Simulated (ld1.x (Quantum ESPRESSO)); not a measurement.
# Pseudopotential generation for germanium: PAW, LDA (PW92), part 2 of 2

Aim: build the potential from the settings below, then test how well it stands in for the atom: other configurations, scattering, ghost states and the plane-wave cutoff that it needs.

ld1.x (Quantum ESPRESSO) 7.5; LDA (PW92), scalar-relativistic. Earlier steps stand in the parts before.

## Step 3: Configuration tests

Input file Ge.test.in:

```
 &input
   title='Ge', zed=32., rel=1, dft='PW', iswitch=2,
   config='[Ar] 3d10 4s2 4p2'
 /
 &test
   file_pseudo='Ge.UPF', nconf=10,
   configts(1)='3d10 4s2 4p2',
   configts(2)='3d10 4s2 4p1',
   configts(3)='3d10 4s2 4p0',
   configts(4)='3d10 4s1 4p0',
   configts(5)='3d9 4s2 4p2',
   configts(6)='3d10 4s0 4p0',
   configts(7)='3d10 4s1 4p3',
   configts(8)='3d10 4s2 4p1.5',
   configts(9)='3d10 4s2 4p2', lsdts(9)=1,
   configts(10)='3d10 4s2 4p1', lsdts(10)=1
 /
```

Started as:

```console
$ ld1.x < Ge.test.in > Ge.test.out
```

Ge.test.out, the pseudopotential blocks, each with the warnings that came before it:

```text
     ---------------------- Testing the pseudopotential ----------------------

     Ge
     scalar relativistic calculation

     atomic number is 32.00   valence charge is 14.00
     dft =SLA  PW   NOGX NOGC   lsd =0 sic =0 latt =0  beta=0.20 tr2=1.0E-14
     mesh =1207 r(mesh) = 100.41023 xmin = -7.00 dx = 0.01250

     n l     nl             e AE (Ry)        e PS (Ry)    De AE-PS (Ry)
     3 2     3D   1(10.00)       -2.17258       -2.17262        0.00005
     1 0     4S   1( 2.00)       -0.87799       -0.87799        0.00000
     2 1     4P   1( 2.00)       -0.29743       -0.29743        0.00000

     eps = 1.1E-16  iter =  6

     Etot =   -4191.798606 Ry,   -2095.899303 Ha,  -57032.325467 eV
     Etotps =  -309.389924 Ry,    -154.694962 Ha,   -4209.464355 eV

     Ekin =     314.905730 Ry,     157.452865 Ha,    4284.510730 eV
     Encl =    -642.051182 Ry,    -321.025591 Ha,   -8735.551347 eV
     Ehrt =     170.787672 Ry,      85.393836 Ha,    2323.684654 eV
     Ecxc =    -153.032144 Ry,     -76.516072 Ha,   -2082.108392 eV
     (Ecc =     -24.958620 Ry,     -12.479310 Ha,    -339.579323 eV)

     ---------------------- End of pseudopotential test ----------------------

     ---------------------- Testing the pseudopotential ----------------------

     Ge
     [...]
     n l     nl             e AE (Ry)        e PS (Ry)    De AE-PS (Ry)
     3 2     3D   1(10.00)       -2.83827       -2.84004        0.00177
     1 0     4S   1( 2.00)       -1.48042       -1.47942       -0.00100
     2 1     4P   1( 1.00)       -0.84292       -0.84278       -0.00015

     eps = 8.8E-15  iter = 16

     Etot =   -4191.237781 Ry,   -2095.618890 Ha,  -57024.695050 eV
     Etotps =  -308.829101 Ry,    -154.414551 Ha,   -4201.833980 eV
     dEtot_ae =       0.560825 Ry
     dEtot_ps =       0.560822 Ry,   Delta E=       0.000003 Ry

     [...]
     ---------------------- End of pseudopotential test ----------------------

     Warning: n=3, l=2 expected 0 nodes, found 1
     ---------------------- Testing the pseudopotential ----------------------

     Ge
     [...]
     n l     nl             e AE (Ry)        e PS (Ry)    De AE-PS (Ry)
     3 2     3D   1(10.00)       -3.64177       -3.64768        0.00591  !
     1 0     4S   1( 2.00)       -2.17788       -2.17268       -0.00520  !
     2 1     4P   1( 0.00)       -1.47859       -1.47718       -0.00141

     eps = 5.0E-15  iter = 24

     Etot =   -4190.083132 Ry,   -2095.041566 Ha,  -57008.985260 eV
     Etotps =  -307.675024 Ry,    -153.837512 Ha,   -4186.131960 eV
     dEtot_ae =       1.715474 Ry
     dEtot_ps =       1.714899 Ry,   Delta E=       0.000574 Ry

     [...]
     ---------------------- End of pseudopotential test ----------------------

     ---------------------- Testing the pseudopotential ----------------------

     Ge
     [...]
     n l     nl             e AE (Ry)        e PS (Ry)    De AE-PS (Ry)
     3 2     3D   1(10.00)       -4.66587       -4.69168        0.02582  !
     1 0     4S   1( 1.00)       -3.00586       -2.95903       -0.04683  !
     2 1     4P   1( 0.00)       -2.23564       -2.21897       -0.01667  !

     eps = 3.0E-15  iter = 22

     Etot =   -4187.494877 Ry,   -2093.747438 Ha,  -56973.770244 eV
     Etotps =  -305.109044 Ry,    -152.554522 Ha,   -4151.220018 eV
     dEtot_ae =       4.303730 Ry
     dEtot_ps =       4.280880 Ry,   Delta E=       0.022850 Ry

     [...]
     ---------------------- End of pseudopotential test ----------------------

     ---------------------- Testing the pseudopotential ----------------------

     Ge
     [...]
     n l     nl             e AE (Ry)        e PS (Ry)    De AE-PS (Ry)
     3 2     3D   1( 9.00)       -3.60065       -3.62874        0.02810  !
     1 0     4S   1( 2.00)       -1.68815       -1.69770        0.00955  !
     2 1     4P   1( 2.00)       -0.98250       -0.98874        0.00624  !

     eps = 7.8E-15  iter = 22

     Etot =   -4188.935723 Ry,   -2094.467861 Ha,  -56993.373957 eV
     Etotps =  -306.514522 Ry,    -153.257261 Ha,   -4170.342519 eV
     dEtot_ae =       2.862883 Ry
     dEtot_ps =       2.875402 Ry,   Delta E=      -0.012519 Ry

     [...]
     ---------------------- End of pseudopotential test ----------------------

     ---------------------- Testing the pseudopotential ----------------------

     Ge
     [...]
     n l     nl             e AE (Ry)        e PS (Ry)    De AE-PS (Ry)
     3 2     3D   1(10.00)       -5.76150       -5.83861        0.07711  !
     1 0     4S   1( 0.00)       -3.84641       -3.61139       -0.23502  !
     2 1     4P   1( 0.00)       -3.00061       -2.91968       -0.08093  !

     eps = 1.9E-15  iter = 10

     Etot =   -4184.066059 Ry,   -2092.033030 Ha,  -56927.118809 eV
     Etotps =  -301.793269 Ry,    -150.896634 Ha,   -4106.106599 eV
     dEtot_ae =       7.732547 Ry
     dEtot_ps =       7.596655 Ry,   Delta E=       0.135892 Ry

     [...]
     ---------------------- End of pseudopotential test ----------------------

     ---------------------- Testing the pseudopotential ----------------------

     Ge
     [...]
     n l     nl             e AE (Ry)        e PS (Ry)    De AE-PS (Ry)
     3 2     3D   1(10.00)       -2.29897       -2.31664        0.01768  !
     1 0     4S   1( 1.00)       -0.94891       -0.93793       -0.01098  !
     2 1     4P   1( 3.00)       -0.34711       -0.34650       -0.00062

     eps = 9.5E-16  iter = 21

     Etot =   -4191.207254 Ry,   -2095.603627 Ha,  -57024.279707 eV
     Etotps =  -308.803391 Ry,    -154.401696 Ha,   -4201.484174 eV
     dEtot_ae =       0.591353 Ry
     dEtot_ps =       0.586532 Ry,   Delta E=       0.004820 Ry

     [...]
     ---------------------- End of pseudopotential test ----------------------

     ---------------------- Testing the pseudopotential ----------------------

     Ge
     [...]
     n l     nl             e AE (Ry)        e PS (Ry)    De AE-PS (Ry)
     3 2     3D   1(10.00)       -2.48531       -2.48589        0.00058
     1 0     4S   1( 2.00)       -1.16450       -1.16426       -0.00024
     2 1     4P   1( 1.50)       -0.55629       -0.55627       -0.00002

     eps = 6.2E-15  iter = 13

     Etot =   -4191.586507 Ry,   -2095.793253 Ha,  -57029.439709 eV
     Etotps =  -309.177810 Ry,    -154.588905 Ha,   -4206.578405 eV
     dEtot_ae =       0.212099 Ry
     dEtot_ps =       0.212113 Ry,   Delta E=      -0.000014 Ry

     [...]
     ---------------------- End of pseudopotential test ----------------------

     ---------------------- Testing the pseudopotential ----------------------

     Ge
     [...]
     n l     nl             e AE (Ry)        e PS (Ry)    De AE-PS (Ry)
     3 2     3D   1( 5.00)       -2.16472       -2.16469       -0.00003
     1 0     4S   1( 1.00)       -0.90915       -0.91030        0.00114
     2 1     4P   1( 2.00)       -0.32852       -0.32869        0.00017
     3 2     3D   2( 5.00)       -2.15228       -2.15210       -0.00018
     1 0     4S   2( 1.00)       -0.81680       -0.81479       -0.00201
     2 1     4P   2( 0.00)       -0.23882       -0.23824       -0.00058

     eps = 5.9E-15  iter = 16

     Etot =   -4191.842901 Ry,   -2095.921451 Ha,  -57032.928132 eV
     Etotps =  -309.434609 Ry,    -154.717305 Ha,   -4210.072338 eV
     dEtot_ae =      -0.044295 Ry
     dEtot_ps =      -0.044686 Ry,   Delta E=       0.000391 Ry

     [...]
     ---------------------- End of pseudopotential test ----------------------

     ---------------------- Testing the pseudopotential ----------------------

     Ge
     [...]
     n l     nl             e AE (Ry)        e PS (Ry)    De AE-PS (Ry)
     3 2     3D   1( 5.00)       -2.83918       -2.84096        0.00178
     1 0     4S   1( 1.00)       -1.50546       -1.50542       -0.00004
     2 1     4P   1( 1.00)       -0.86819       -0.86829        0.00010
     3 2     3D   2( 5.00)       -2.83115       -2.83287        0.00172
     1 0     4S   2( 1.00)       -1.44712       -1.44482       -0.00230
     2 1     4P   2( 0.00)       -0.80899       -0.80843       -0.00056

     eps = 3.3E-15  iter = 19

     Etot =   -4191.252450 Ry,   -2095.626225 Ha,  -57024.894632 eV
     Etotps =  -308.843932 Ry,    -154.421966 Ha,   -4202.035757 eV
     dEtot_ae =       0.546156 Ry
     dEtot_ps =       0.545992 Ry,   Delta E=       0.000164 Ry

     [...]
     ---------------------- End of pseudopotential test ----------------------
```

Energies count from the reference configuration 3d10 4s2 4p2; the error is all-electron less pseudo. Spin-polarised rows fill open shells by Hund's rule and count from the unpolarised reference. A star marks tests that logged a warning. The frozen-core shift comes from a second all-electron run, not shown, with the core orbitals held at their reference shape; it is that run's ΔE less the relaxed one.

| valence configuration | charge | ΔE all-electron (eV) | error AE − PS (meV) | frozen-core shift (meV) |
| --- | --- | --- | --- | --- |
| 3d10 4s2 4p1 | +1 | 7.630 | 0.0 | +0.8 |
| 3d10 4s2 4p0 * | +2 | 23.340 | +7.8 | +3.1 |
| 3d10 4s1 4p0 | +3 | 58.555 | +311 | +11 |
| 3d9 4s2 4p2 | +1 | 38.952 | -170 | +275 |
| 3d10 4s0 4p0 | +4 | 105.207 | +1849 | +32 |
| 3d10 4s1 4p3 | 0 | 8.046 | +66 | +0.7 |
| 3d10 4s2 4p1.5 | +0.5 | 2.886 | -0.2 | +0.3 |
| 3d10 4s2 4p2 (spin-polarised) | 0 | -0.603 | +5.3 | +0.2 |
| 3d10 4s2 4p1 (spin-polarised) | +1 | 7.431 | +2.2 | +1.0 |

## Step 4: Logarithmic derivatives

Taken from the files of the generation run. The phase is arctan(r·u′/u) with u = r·R, unwrapped, with energies in Ry. A pole is an energy at which the radial function vanishes at the test radius. The pseudo phase is shifted by a multiple of π to meet the all-electron one at the reference energy. Levels narrower than the energy grid can be missing from the poles. The last column is the largest difference on the grid between −1 and +1 Ry.

| channel | radius (bohr) | reference (Ry) | poles AE | poles PS | window around the reference with phases within 0.05 rad (Ry) | largest difference near zero (rad) |
| --- | --- | --- | --- | --- | --- | --- |
| s | 2.29 | -0.88 | 0.76 | 0.76 | below 5.0 | 0.000 |
| p | 2.29 | -0.30 | 2.07 | 2.07 | below 4.8 | 0.000 |
| d | 2.29 | -2.17 | -2.13, 4.39 | -2.13, 4.38 | the whole range | 0.000 |

Phases (rad) along the scan:

```csv
E (Ry),d AE,d PS,s AE,s PS
-4.00,1.352,1.352,1.296,1.296
-3.52,1.335,1.335,1.263,1.263
-3.04,1.311,1.311,1.217,1.217
-2.56,1.257,1.257,1.143,1.143
-2.08,-1.669,-1.669,1.004,1.004
-1.60,-1.832,-1.832,0.670,0.670
-1.12,-1.885,-1.885,-0.261,-0.261
-0.64,-1.944,-1.944,-1.084,-1.083
-0.16,-2.026,-2.026,-1.371,-1.371
0.32,-2.164,-2.164,-1.500,-1.500
0.80,-2.438,-2.438,-1.576,-1.576
1.28,-3.047,-3.048,-1.632,-1.632
1.76,-3.842,-3.843,-1.679,-1.679
2.24,-4.266,-4.266,-1.726,-1.726
2.72,-4.461,-4.462,-1.776,-1.777
3.20,-4.569,-4.570,-1.840,-1.841
3.68,-4.640,-4.640,-1.930,-1.933
4.16,-4.691,-4.692,-2.080,-2.086
4.64,-4.734,-4.734,-2.378,-2.400
```

## Step 5: Plane-wave convergence, by spherical Bessel functions

A separate test, outside the generator: the pseudo-atom's Hamiltonian at the reference potential is diagonalised in spherical Bessel functions j_l(qr) that vanish at 20 bohr, with q² up to the cutoff.

All-electron valence levels (Ry): 4s -0.8780, 4p -0.2974, 3d -2.1726. The lowest levels of each channel (Ry) by cutoff; the last column sums, over occupied levels, occupation times the distance from the level at 400 Ry. A positive value at high cutoff is not a bound level.

```
cutoff (Ry)     s #1     s #2     p #1     d #1    f #1  Σ f·Δε (mRy)
          8  -0.8779  -0.0323  -0.2959   0.0540  0.1098       22269.4
         18  -0.8780  -0.0323  -0.2974   0.0512  0.1098       22238.0
         35  -7.4306  -0.8780  -0.2974   0.0295  0.1098       22020.8
         55  -9.2932  -0.8780  -0.2974  -0.4875  0.1098       16850.9
         90  -9.5925  -0.8780  -0.2974  -1.8586  0.1098        3140.4
        140  -9.6041  -0.8780  -0.2974  -2.1681  0.1098          45.1
        230  -9.6042  -0.8780  -0.2974  -2.1721  0.1098           5.3
        400  -9.6042  -0.8780  -0.2974  -2.1726  0.1098           0.0
```

The sum stays within 10 mRy from 230 Ry and within 1 mRy only somewhere over 300 Ry. The sum leaves out empty levels, which can need more. Ghost test: ghost state, bound below the all-electron valence or empty levels of the same l: s at -130.7 eV.

## Step 6: Results

This closing draws on all 2 parts.

| quantity | value |
| --- | --- |
| cutoffs for 10 and 1 mRy, occupied levels | 230 Ry and over 300 Ry |
| bound ghosts | s at -130.67 eV |
| largest test error (AE − PS), unpolarised tests | +1849 meV, for 3d10 4s0 4p0 |
| largest phase difference near zero energy, channels read | 0.000 rad |
| lowest eigenvalue of the overlap (Bessel basis) | 0.162 (s) |

**Reading.** A bound ghost (s) makes it unfit for use: electrons can fall into a state that the atom doesn't have. The worst unpolarised test, 3d10 4s0 4p0, is off by 1849 meV on 105.2 eV; by total energies transferability rates as poor. That test lies far up in energy; among those under 40 eV, nearer to bonding, the largest error is 170 meV. By its cutoff, 230 Ry for the looser tolerance, it is very hard. The tighter tolerance needs over 300 Ry, and converged work needs a cutoff nearer that. The slowest occupied level is 3d: taken alone it needs 230 Ry to come within 1 mRy, against 10 Ry for 4p. Near zero energy the phases of the channels with partial waves agree within 0.001 rad.

Timing: the run behind this needed 4.1 s of wall time on one thread of Arm Neoverse V1. The machine was shared, so the time is rough.
